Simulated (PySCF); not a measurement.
# C₂H₄O₂Si: electronic excitations at several levels of theory

Aim: compute the electronic excitations of C₂H₄O₂Si (`O=C[SiH2]C=O`) at several levels, and see how far they spread and what each costs.

Computed with PySCF 2.14.0, with density-fitted response routines of our own, on a single molecule in the gas phase. Atoms count from 0, in the outputs and in this text.

## 1. Starting geometry

9 atoms, charge 0, multiplicity 1; geometry from: GFN2-xTB. The atoms were then displaced at random by about 0.01 Å, so the start is not that level's minimum.

Bonds of the start (Å): O0–C1 1.21, C1–Si2 1.92, Si2–C3 1.97, C3–O4 1.19, C1–H5 1.11, Si2–H6 1.45, Si2–H7 1.46, C3–H8 1.12.

## 2. Geometry optimisation at PBE0-D3(BJ)/def2-SVP

Job settings and geometry (Å):

```
{"job": {"xc": "PBE0", "basis": "def2-SVP", "d3": "d3bj", "grid": 1, "shake": 0.01, "kind": "geom"}, "charge": 0, "multiplicity": 1}
O     -1.769040    -1.299980     0.908810
C     -1.404410    -0.685150    -0.068340
Si    -0.168860     0.778690     0.014850
C      1.587950    -0.111290     0.015620
O      2.291810    -0.159140    -0.939070
H     -1.753190    -0.989800    -1.074990
H     -0.291390     1.607400    -1.166350
H     -0.276160     1.471250     1.298400
H      1.841090    -0.629130     0.977350
```

On the command line:

```
> OMP_NUM_THREADS=1 python probes_run.py task.json out
```

The driver reads the jobs from task.json and runs them one after another.

What it wrote:

```text
step   0  E = -517.85927655  max force = 0.027677
step   1  E = -517.86124042  max force = 0.012961
step   2  E = -517.86152046  max force = 0.002149
step   3  E = -517.86156966  max force = 0.003815
step   4  E = -517.86164023  max force = 0.002729
step   5  E = -517.86167480  max force = 0.001277
step   6  E = -517.86169591  max force = 0.001112
step   7  E = -517.86172326  max force = 0.001816
step   8  E = -517.86173135  max force = 0.000934
step   9  E = -517.86174087  max force = 0.000862
step  10  E = -517.86174062  max force = 0.000428
optimisation converged
```

It took 28 s on 1 thread of Arm Neoverse V1, shared host; peak memory 0.39 GiB.

The steps of the relaxation:

| step | energy from step 0 (eV) | largest force component (eV/Å) |
| --- | --- | --- |
| 0 | 0.0000 | 1.4232 |
| 1 | -0.0534 | 0.6665 |
| 2 | -0.0611 | 0.1105 |
| 3 | -0.0624 | 0.1962 |
| 4 | -0.0643 | 0.1403 |
| 5 | -0.0653 | 0.0657 |
| 6 | -0.0658 | 0.0572 |
| 7 | -0.0666 | 0.0934 |
| 8 | -0.0668 | 0.0480 |
| 9 | -0.0671 | 0.0443 |
| 10 | -0.0671 | 0.0220 |

Distances of close pairs at the start and the end, largest changes first:

| bond | before (Å) | after (Å) | change (Å) |
| --- | --- | --- | --- |
| Si2–H6 | 1.448 | 1.490 | +0.042 |
| Si2–C3 | 1.969 | 1.936 | -0.033 |
| Si2–H7 | 1.462 | 1.490 | +0.028 |
| C1–Si2 | 1.917 | 1.937 | +0.020 |
| C1–H5 | 1.108 | 1.126 | +0.017 |
| C3–O4 | 1.187 | 1.204 | +0.017 |
| O0–C1 | 1.211 | 1.205 | -0.006 |
| C3–H8 | 1.121 | 1.126 | +0.005 |

The final coordinates are the input of the step that follows.

| at the end point | value |
| --- | --- |
| point group (found at 0.08 Å tolerance) | C1 |
| rotational constants (GHz, main isotopes) | 8.169, 2.148, 1.913 |
| dipole moment (D) | 1.34 |

## 3. Excited states and response: LDA/def2-SVPD

Job settings and geometry (Å):

```
{"job": {"kind": "uv", "xc": "LDA", "basis": "def2-SVPD", "ip": true}, "charge": 0, "multiplicity": 1}
O     -1.951078    -1.052592     0.875383
C     -1.480622    -0.540493    -0.108227
Si    -0.059930     0.769864     0.026899
C      1.563695    -0.284634     0.061269
O      2.201360    -0.496854    -0.937563
H     -1.831222    -0.849084    -1.132256
H     -0.030998     1.658654    -1.168390
H     -0.231535     1.516738     1.305068
H      1.878732    -0.736234     1.043323
```

With the program's defaults for keys left out, this is: TDDFT LDA/def2-SVPD, vertical, gas phase, core orbitals frozen in the response.

What it wrote:

```text
coarse grid: 8448 points
cycle   1  E = -515.0216030421  dE =  5.434e-01  |g| = 9.734e-01  |ddm| = 3.624e+00
cycle   2  E = -512.8852048750  dE =  2.136e+00  |g| = 3.202e+00  |ddm| = 4.242e+00
cycle   3  E = -515.2134660993  dE = -2.328e+00  |g| = 1.142e-01  |ddm| = 3.693e+00
cycle   4  E = -515.2154808619  dE = -2.015e-03  |g| = 8.921e-02  |ddm| = 2.864e-01
cycle   5  E = -515.2175640615  dE = -2.083e-03  |g| = 2.799e-02  |ddm| = 1.234e-01
cycle   6  E = -515.2177164303  dE = -1.524e-04  |g| = 1.775e-02  |ddm| = 4.418e-02
cycle   7  E = -515.2177821452  dE = -6.571e-05  |g| = 4.345e-03  |ddm| = 1.701e-02
cycle   8  E = -515.2177865822  dE = -4.437e-06  |g| = 1.185e-03  |ddm| = 5.680e-03
final grid: 78248 points
cycle   9  E = -515.3086179308  dE = -1.242e-05  |g| = 2.266e-03  |ddm| = 3.938e-02
cycle  10  E = -515.3086101875  dE =  7.743e-06  |g| = 5.240e-03  |ddm| = 1.053e-02
cycle  11  E = -515.3086193939  dE = -9.206e-06  |g| = 1.040e-03  |ddm| = 7.763e-03
cycle  12  E = -515.3086195820  dE = -1.882e-07  |g| = 4.111e-04  |ddm| = 9.304e-04
cycle  13  E = -515.3086196181  dE = -3.604e-08  |g| = 7.631e-05  |ddm| = 3.802e-04
cycle  14  E = -515.3086196193  dE = -1.232e-09  |g| = 3.899e-05  |ddm| = 1.012e-04
cycle  15  E = -515.3086196196  dE = -2.885e-10  |g| = 1.377e-05  |ddm| = 4.236e-05
converged SCF energy = -515.3086196196

Static polarisability (au): isotropic 68.592, principal 57.845 60.443 87.488

Singlet excitations
state   eV       nm        f      main configurations
  1   2.6226    472.8   0.02813   H->L 0.97
  2   2.8119    440.9   0.00005   H-1->L 0.84, H->L+1 0.16
  3   3.1583    392.6   0.00313   H->L+1 0.84, H-1->L 0.16
  4   3.9213    316.2   0.10081   H-1->L+1 0.95
  5   5.3723    230.8   0.00801   H-2->L 0.98
  6   5.6566    219.2   0.01057   H->L+2 0.74, H->L+3 0.25
  7   5.8015    213.7   0.01983   H->L+3 0.55, H->L+4 0.22, H->L+2 0.20
  8   5.8653    211.4   0.01604   H->L+4 0.76, H->L+3 0.16
  9   6.0414    205.2   0.00062   H-2->L+1 0.99
 10   6.1550    201.4   0.00639   H-1->L+2 0.46, H->L+5 0.39, H-1->L+3 0.12

Triplet excitations (Tamm-Dancoff, eV): 1.9460 2.4924 2.7916 3.2756
Vertical ionisation energy (delta-SCF) = 8.9616 eV
Vertical electron affinity (delta-SCF) = 0.9461 eV
```

Wall time 36 s (1 thread of Arm Neoverse V1, shared host); peak memory 0.39 GiB.

The orbitals next to the gap, with their largest atomic shares:

| orbital | eV | atoms |
| --- | --- | --- |
| HOMO−3 | -10.11 | Si2 21 %, O0 18 %, O4 17 % |
| HOMO−2 | -9.05 | Si2 40 %, H7 24 %, H6 24 % |
| HOMO−1 | -6.47 | O0 28 %, O4 28 %, Si2 10 % |
| HOMO | -5.95 | O4 27 %, O0 27 %, Si2 12 % |
| LUMO | -3.80 | C1 22 %, C3 21 %, O0 20 % |
| LUMO+1 | -3.03 | C3 26 %, C1 25 %, O4 18 % |
| LUMO+2 | -0.34 | Si2 35 %, H6 14 %, C1 13 % |

With each of the 10 states as a Gaussian band of 0.4 eV half-width at 1/e, the curve within the window shown has maxima at 471 nm (ε 1,200), 316 nm (ε 4,100), 214 nm (ε 2,100) L/(mol cm). Beyond the last state computed it falls off for lack of states. The curve at chosen wavelengths:

```json
{"nm": "192", "ε (L/mol/cm)": "294"}
{"nm": "209", "ε (L/mol/cm)": "1883"}
{"nm": "226", "ε (L/mol/cm)": "1364"}
{"nm": "242", "ε (L/mol/cm)": "357"}
{"nm": "259", "ε (L/mol/cm)": "81"}
{"nm": "276", "ε (L/mol/cm)": "540"}
{"nm": "293", "ε (L/mol/cm)": "2246"}
{"nm": "310", "ε (L/mol/cm)": "3934"}
{"nm": "326", "ε (L/mol/cm)": "3746"}
{"nm": "343", "ε (L/mol/cm)": "2299"}
{"nm": "360", "ε (L/mol/cm)": "1072"}
{"nm": "377", "ε (L/mol/cm)": "519"}
{"nm": "394", "ε (L/mol/cm)": "428"}
{"nm": "410", "ε (L/mol/cm)": "558"}
{"nm": "427", "ε (L/mol/cm)": "789"}
{"nm": "444", "ε (L/mol/cm)": "1010"}
{"nm": "461", "ε (L/mol/cm)": "1142"}
{"nm": "478", "ε (L/mol/cm)": "1152"}
{"nm": "494", "ε (L/mol/cm)": "1062"}
{"nm": "511", "ε (L/mol/cm)": "900"}
{"nm": "528", "ε (L/mol/cm)": "713"}
{"nm": "545", "ε (L/mol/cm)": "536"}
{"nm": "562", "ε (L/mol/cm)": "385"}
{"nm": "578", "ε (L/mol/cm)": "274"}
{"nm": "595", "ε (L/mol/cm)": "185"}
{"nm": "612", "ε (L/mol/cm)": "123"}
```

Further results of this job:

| property | computed |
| --- | --- |
| dipole moment (D) | 1.34 |
| polarisability (Å³) | 10.16 |
| HOMO–LUMO gap (eV) | 2.15 |
| −ε(HOMO) (eV) | 5.95 |

## 4. Ultraviolet spectrum: PBE/def2-SVPD

Settings changed since step 3:

```diff
@@ -1,2 +1,2 @@
-{"job": {"kind": "uv", "xc": "LDA", "basis": "def2-SVPD", "ip": true}, "charge": 0, "multiplicity": 1}
+{"job": {"kind": "uv", "xc": "PBE", "basis": "def2-SVPD", "ip": true}, "charge": 0, "multiplicity": 1}
 O     -1.951078    -1.052592     0.875383
```

Method: TDDFT PBE/def2-SVPD, vertical, gas phase, core orbitals frozen in the response.

What it wrote:

```text
coarse grid: 8448 points
cycle   1  E = -517.5495943635  dE =  5.517e-01  |g| = 9.845e-01  |ddm| = 3.621e+00
cycle   2  E = -515.4122807973  dE =  2.137e+00  |g| = 3.202e+00  |ddm| = 4.517e+00
cycle   3  E = -517.7456103098  dE = -2.333e+00  |g| = 1.082e-01  |ddm| = 4.013e+00
cycle   4  E = -517.7475506087  dE = -1.940e-03  |g| = 8.459e-02  |ddm| = 2.610e-01
cycle   5  E = -517.7494255050  dE = -1.875e-03  |g| = 2.238e-02  |ddm| = 1.074e-01
cycle   6  E = -517.7495390965  dE = -1.136e-04  |g| = 1.376e-02  |ddm| = 4.049e-02
cycle   7  E = -517.7495777351  dE = -3.864e-05  |g| = 4.398e-03  |ddm| = 1.404e-02
cycle   8  E = -517.7495819808  dE = -4.246e-06  |g| = 1.018e-03  |ddm| = 4.945e-03
final grid: 78248 points
cycle   9  E = -517.8555371217  dE =  5.451e-05  |g| = 2.084e-02  |ddm| = 5.630e-02
cycle  10  E = -517.8547625208  dE =  7.746e-04  |g| = 6.542e-02  |ddm| = 5.583e-02
cycle  11  E = -517.8556203746  dE = -8.579e-04  |g| = 1.926e-03  |ddm| = 4.400e-02
cycle  12  E = -517.8556213180  dE = -9.434e-07  |g| = 5.862e-04  |ddm| = 2.663e-03
cycle  13  E = -517.8556214150  dE = -9.694e-08  |g| = 1.798e-04  |ddm| = 9.247e-04
cycle  14  E = -517.8556214253  dE = -1.035e-08  |g| = 3.132e-05  |ddm| = 2.734e-04
cycle  15  E = -517.8556214255  dE = -2.004e-10  |g| = 2.386e-05  |ddm| = 6.285e-05
converged SCF energy = -517.8556214255

Static polarisability (au): isotropic 67.147, principal 56.829 59.779 84.834

Singlet excitations
state   eV       nm        f      main configurations
  1   2.7014    459.0   0.02815   H->L 0.97
  2   2.9190    424.7   0.00004   H-1->L 0.85, H->L+1 0.15
  3   3.2564    380.7   0.00343   H->L+1 0.85, H-1->L 0.14
  4   3.9942    310.4   0.09424   H-1->L+1 0.96
  5   5.5825    222.1   0.00768   H-2->L 0.98
  6   5.7186    216.8   0.01099   H->L+2 0.63, H->L+3 0.36
  7   5.8257    212.8   0.02245   H->L+3 0.59, H->L+2 0.32
  8   5.9494    208.4   0.01080   H->L+4 0.92
  9   6.1267    202.4   0.02959   H->L+5 0.87
 10   6.2474    198.5   0.03195   H-1->L+2 0.80, H-2->L+1 0.14

Triplet excitations (Tamm-Dancoff, eV): 1.9721 2.5082 2.8723 3.3490
Vertical ionisation energy (delta-SCF) = 8.7981 eV
Vertical electron affinity (delta-SCF) = 0.7543 eV
```

It took 46 s on 1 thread of Arm Neoverse V1, shared host; peak memory 0.53 GiB.

Key values: HOMO -5.83 eV, LUMO -3.55 eV; lowest singlet 2.70 eV.

## 5. TDDFT and polarisability: B3LYP/def2-SVPD

Settings changed since step 4:

```diff
@@ -1,2 +1,2 @@
-{"job": {"kind": "uv", "xc": "PBE", "basis": "def2-SVPD", "ip": true}, "charge": 0, "multiplicity": 1}
+{"job": {"kind": "uv", "xc": "B3LYP", "basis": "def2-SVPD", "ip": true}, "charge": 0, "multiplicity": 1}
 O     -1.951078    -1.052592     0.875383
```

Level: TDDFT B3LYP/def2-SVPD, vertical, gas phase, core orbitals frozen in the response.

What it wrote:

```text
coarse grid: 8448 points
cycle   1  E = -517.9796618935  dE =  5.679e-01  |g| = 1.008e+00  |ddm| = 3.545e+00
cycle   2  E = -516.8139680372  dE =  1.166e+00  |g| = 2.558e+00  |ddm| = 2.752e+00
cycle   3  E = -518.1906148594  dE = -1.377e+00  |g| = 5.100e-02  |ddm| = 2.146e+00
cycle   4  E = -518.1910292292  dE = -4.144e-04  |g| = 3.635e-02  |ddm| = 1.134e-01
cycle   5  E = -518.1913422083  dE = -3.130e-04  |g| = 1.068e-02  |ddm| = 4.271e-02
cycle   6  E = -518.1913687811  dE = -2.657e-05  |g| = 3.649e-03  |ddm| = 1.385e-02
cycle   7  E = -518.1913706673  dE = -1.886e-06  |g| = 2.043e-03  |ddm| = 3.387e-03
final grid: 78248 points
cycle   8  E = -518.2787635720  dE = -5.217e-06  |g| = 6.365e-03  |ddm| = 3.856e-02
cycle   9  E = -518.2787289667  dE =  3.461e-05  |g| = 1.475e-02  |ddm| = 1.398e-02
cycle  10  E = -518.2787714639  dE = -4.250e-05  |g| = 4.840e-04  |ddm| = 9.818e-03
cycle  11  E = -518.2787715250  dE = -6.114e-08  |g| = 6.563e-05  |ddm| = 6.304e-04
cycle  12  E = -518.2787715263  dE = -1.252e-09  |g| = 1.522e-05  |ddm| = 1.267e-04
cycle  13  E = -518.2787715264  dE = -8.072e-11  |g| = 6.151e-06  |ddm| = 3.529e-05
converged SCF energy = -518.2787715264

Static polarisability (au): isotropic 61.639, principal 54.035 57.570 73.312

Singlet excitations
state   eV       nm        f      main configurations
  1   2.9543    419.7   0.00990   H->L 0.86, H-1->L+1 0.13
  2   3.2850    377.4   0.00168   H-1->L 0.65, H->L+1 0.34
  3   4.1333    300.0   0.00246   H->L+1 0.65, H-1->L 0.34
  4   4.8289    256.8   0.11617   H-1->L+1 0.84, H->L 0.13
  5   6.4185    193.2   0.01354   H->L+2 0.89
  6   6.5361    189.7   0.00949   H-2->L 0.87, H->L+3 0.08
  7   6.5449    189.4   0.01697   H->L+3 0.68, H->L+5 0.20
  8   6.6020    187.8   0.01712   H->L+5 0.68, H->L+3 0.15
  9   6.7708    183.1   0.03751   H->L+4 0.70
 10   7.0317    176.3   0.06076   H-1->L+2 0.61, H-1->L+3 0.15, H->L+6 0.10

Triplet excitations (Tamm-Dancoff, eV): 2.2906 2.6338 3.9616 4.2841
Vertical ionisation energy (delta-SCF) = 9.2382 eV
Vertical electron affinity (delta-SCF) = 0.6312 eV
```

It took 40 s on 1 thread of Arm Neoverse V1, shared host; peak memory 0.64 GiB.

This run: HOMO -7.03 eV, LUMO -2.72 eV; lowest singlet 2.95 eV.

## 6. TDDFT and polarisability: PBE0/def2-SVPD

Settings changed since step 5:

```diff
@@ -1,2 +1,2 @@
-{"job": {"kind": "uv", "xc": "B3LYP", "basis": "def2-SVPD", "ip": true}, "charge": 0, "multiplicity": 1}
+{"job": {"kind": "uv", "xc": "PBE0", "basis": "def2-SVPD", "ip": true}, "charge": 0, "multiplicity": 1}
 O     -1.951078    -1.052592     0.875383
```

With the program's defaults for keys left out, this is: TDDFT PBE0/def2-SVPD, vertical, gas phase, core orbitals frozen in the response.

What it wrote:

```text
coarse grid: 8448 points
cycle   1  E = -517.6081304650  dE =  5.523e-01  |g| = 9.450e-01  |ddm| = 3.487e+00
cycle   2  E = -516.7530640881  dE =  8.551e-01  |g| = 2.248e+00  |ddm| = 2.431e+00
cycle   3  E = -517.7972599645  dE = -1.044e+00  |g| = 3.930e-02  |ddm| = 1.821e+00
cycle   4  E = -517.7975532576  dE = -2.933e-04  |g| = 2.487e-02  |ddm| = 8.618e-02
cycle   5  E = -517.7976967141  dE = -1.435e-04  |g| = 7.917e-03  |ddm| = 3.132e-02
cycle   6  E = -517.7977113413  dE = -1.463e-05  |g| = 2.493e-03  |ddm| = 1.022e-02
cycle   7  E = -517.7977121446  dE = -8.033e-07  |g| = 1.651e-03  |ddm| = 2.819e-03
final grid: 78248 points
cycle   8  E = -517.8772253299  dE =  1.195e-05  |g| = 1.281e-02  |ddm| = 3.990e-02
cycle   9  E = -517.8771102809  dE =  1.150e-04  |g| = 2.746e-02  |ddm| = 2.633e-02
cycle  10  E = -517.8772566083  dE = -1.463e-04  |g| = 6.101e-04  |ddm| = 1.850e-02
cycle  11  E = -517.8772567056  dE = -9.728e-08  |g| = 9.891e-05  |ddm| = 8.270e-04
cycle  12  E = -517.8772567084  dE = -2.768e-09  |g| = 2.257e-05  |ddm| = 1.693e-04
cycle  13  E = -517.8772567086  dE = -1.679e-10  |g| = 1.161e-05  |ddm| = 4.625e-05
converged SCF energy = -517.8772567086

Static polarisability (au): isotropic 60.902, principal 53.593 56.842 72.272

Singlet excitations
state   eV       nm        f      main configurations
  1   2.9722    417.1   0.00864   H->L 0.84, H-1->L+1 0.15
  2   3.2823    377.7   0.00173   H-1->L 0.62, H->L+1 0.35
  3   4.3518    284.9   0.00292   H->L+1 0.63, H-1->L 0.36
  4   5.0500    245.5   0.13017   H-1->L+1 0.82, H->L 0.15
  5   6.6002    187.8   0.01212   H->L+2 0.85, H->L+4 0.10
  6   6.6826    185.5   0.00725   H-2->L 0.94
  7   6.7149    184.6   0.00362   H->L+5 0.72, H->L+3 0.17
  8   6.7747    183.0   0.03777   H->L+3 0.74, H->L+5 0.12
  9   7.0043    177.0   0.03245   H->L+4 0.63, H-1->L+3 0.12
 10   7.2418    171.2   0.04494   H-1->L+2 0.72

Triplet excitations (Tamm-Dancoff, eV): 2.2511 2.5771 4.1421 4.4532
Vertical ionisation energy (delta-SCF) = 9.2388 eV
Vertical electron affinity (delta-SCF) = 0.5918 eV
```

Run time: 37 s. Hardware: 1 thread of Arm Neoverse V1, shared host; peak memory 0.64 GiB.

In short: HOMO -7.23 eV, LUMO -2.47 eV; lowest singlet 2.97 eV.

## 7. Ultraviolet spectrum: BHandHLYP/def2-SVPD

Settings changed since step 6:

```diff
@@ -1,2 +1,2 @@
-{"job": {"kind": "uv", "xc": "PBE0", "basis": "def2-SVPD", "ip": true}, "charge": 0, "multiplicity": 1}
+{"job": {"kind": "uv", "xc": "BHandHLYP", "basis": "def2-SVPD", "ip": true}, "charge": 0, "multiplicity": 1}
 O     -1.951078    -1.052592     0.875383
```

Level: TDDFT BHandHLYP/def2-SVPD, vertical, gas phase, core orbitals frozen in the response.

What it wrote:

```text
coarse grid: 8448 points
cycle   1  E = -517.8599552190  dE =  5.720e-01  |g| = 9.641e-01  |ddm| = 3.407e+00
cycle   2  E = -517.5077606305  dE =  3.522e-01  |g| = 1.690e+00  |ddm| = 1.900e+00
cycle   3  E = -518.0673412905  dE = -5.596e-01  |g| = 3.956e-02  |ddm| = 1.256e+00
cycle   4  E = -518.0681216483  dE = -7.804e-04  |g| = 1.653e-02  |ddm| = 1.043e-01
cycle   5  E = -518.0682156754  dE = -9.403e-05  |g| = 6.642e-03  |ddm| = 3.091e-02
cycle   6  E = -518.0682307721  dE = -1.510e-05  |g| = 2.294e-03  |ddm| = 1.114e-02
cycle   7  E = -518.0682324496  dE = -1.678e-06  |g| = 1.175e-03  |ddm| = 4.450e-03
final grid: 78248 points
cycle   8  E = -518.1250012322  dE = -5.236e-06  |g| = 2.054e-03  |ddm| = 2.719e-02
cycle   9  E = -518.1250002510  dE =  9.812e-07  |g| = 3.140e-03  |ddm| = 3.986e-03
cycle  10  E = -518.1250021214  dE = -1.870e-06  |g| = 1.276e-04  |ddm| = 2.151e-03
cycle  11  E = -518.1250021283  dE = -6.900e-09  |g| = 6.521e-05  |ddm| = 2.514e-04
cycle  12  E = -518.1250021307  dE = -2.365e-09  |g| = 1.791e-05  |ddm| = 1.243e-04
cycle  13  E = -518.1250021312  dE = -5.051e-10  |g| = 1.556e-05  |ddm| = 6.501e-05
converged SCF energy = -518.1250021312

Static polarisability (au): isotropic 57.192, principal 51.154 54.572 65.851

Singlet excitations
state   eV       nm        f      main configurations
  1   3.1635    391.9   0.00368   H->L 0.73, H-1->L+1 0.21
  2   3.4238    362.1   0.00168   H-1->L 0.54, H->L+1 0.37
  3   5.7234    216.6   0.00658   H->L+1 0.58, H-1->L 0.40
  4   6.2533    198.3   0.16159   H-1->L+1 0.69, H->L 0.23
  5   7.3860    167.9   0.00417   H->L+5 0.51, H->L+3 0.32
  6   7.4557    166.3   0.01139   H->L+3 0.33, H->L+5 0.32, H->L+2 0.22
  7   7.5598    164.0   0.03352   H->L+4 0.81
  8   7.6628    161.8   0.03659   H->L+2 0.38, H->L+6 0.17, H->L+3 0.14
  9   7.8210    158.5   0.02296   H-2->L 0.84
 10   8.0347    154.3   0.06784   H->L+6 0.20, H-1->L+3 0.18, H->L+2 0.16

Triplet excitations (Tamm-Dancoff, eV): 2.4897 2.7374 5.2033 5.3131
Vertical ionisation energy (delta-SCF) = 9.6099 eV
Vertical electron affinity (delta-SCF) = 0.2884 eV
```

It took 44 s on 1 thread of Arm Neoverse V1, shared host; peak memory 0.64 GiB.

In short: HOMO -8.65 eV, LUMO -1.29 eV; lowest singlet 3.16 eV.

## 8. TDDFT and polarisability: CAM-B3LYP/def2-SVPD

Settings changed since step 7:

```diff
@@ -1,2 +1,2 @@
-{"job": {"kind": "uv", "xc": "BHandHLYP", "basis": "def2-SVPD", "ip": true}, "charge": 0, "multiplicity": 1}
+{"job": {"kind": "uv", "xc": "CAM-B3LYP", "basis": "def2-SVPD", "ip": true}, "charge": 0, "multiplicity": 1}
 O     -1.951078    -1.052592     0.875383
```

With the program's defaults for keys left out, this is: TDDFT CAM-B3LYP/def2-SVPD, vertical, gas phase, core orbitals frozen in the response.

What it wrote:

```text
coarse grid: 8448 points
cycle   1  E = -517.8438498134  dE =  5.776e-01  |g| = 1.036e+00  |ddm| = 3.470e+00
cycle   2  E = -517.3162551151  dE =  5.276e-01  |g| = 1.987e+00  |ddm| = 2.131e+00
cycle   3  E = -518.0768747661  dE = -7.606e-01  |g| = 4.624e-02  |ddm| = 1.427e+00
cycle   4  E = -518.0776146118  dE = -7.398e-04  |g| = 1.763e-02  |ddm| = 1.005e-01
cycle   5  E = -518.0777181422  dE = -1.035e-04  |g| = 4.838e-03  |ddm| = 3.147e-02
cycle   6  E = -518.0777290024  dE = -1.086e-05  |g| = 2.330e-03  |ddm| = 1.196e-02
cycle   7  E = -518.0777303771  dE = -1.375e-06  |g| = 9.920e-04  |ddm| = 3.069e-03
final grid: 78248 points
cycle   8  E = -518.1664192757  dE = -9.980e-06  |g| = 2.114e-03  |ddm| = 2.723e-02
cycle   9  E = -518.1664179397  dE =  1.336e-06  |g| = 3.496e-03  |ddm| = 4.057e-03
cycle  10  E = -518.1664201832  dE = -2.244e-06  |g| = 1.125e-04  |ddm| = 2.280e-03
cycle  11  E = -518.1664201909  dE = -7.744e-09  |g| = 6.697e-05  |ddm| = 2.990e-04
cycle  12  E = -518.1664201932  dE = -2.226e-09  |g| = 1.981e-05  |ddm| = 1.119e-04
cycle  13  E = -518.1664201939  dE = -6.974e-10  |g| = 1.790e-05  |ddm| = 8.139e-05
converged SCF energy = -518.1664201939

Static polarisability (au): isotropic 59.144, principal 52.719 56.225 68.487

Singlet excitations
state   eV       nm        f      main configurations
  1   3.0345    408.6   0.00416   H->L 0.76, H-1->L+1 0.20
  2   3.2940    376.4   0.00152   H-1->L 0.55, H->L+1 0.39
  3   5.1806    239.3   0.00448   H->L+1 0.57, H-1->L 0.41
  4   5.7219    216.7   0.13788   H-1->L+1 0.72, H->L 0.21
  5   6.9522    178.3   0.00597   H->L+3 0.45, H->L+5 0.35
  6   7.0184    176.7   0.01058   H->L+5 0.41, H->L+2 0.21, H->L+3 0.20
  7   7.0986    174.7   0.02954   H->L+4 0.75, H->L+5 0.11
  8   7.2139    171.9   0.02593   H->L+2 0.30, H->L+6 0.19, H-1->L+4 0.14
  9   7.3299    169.1   0.02339   H-2->L 0.84
 10   7.6058    163.0   0.01342   H-1->L+3 0.50, H-1->L+2 0.19, H->L+7 0.09

Triplet excitations (Tamm-Dancoff, eV): 2.3688 2.6214 4.8971 5.1354
Vertical ionisation energy (delta-SCF) = 9.5411 eV
Vertical electron affinity (delta-SCF) = 0.4542 eV
```

Wall time 45 s (1 thread of Arm Neoverse V1, shared host); peak memory 0.68 GiB.

In short: HOMO -8.62 eV, LUMO -1.26 eV; lowest singlet 3.03 eV.

(Continued in part 2 of 2.)
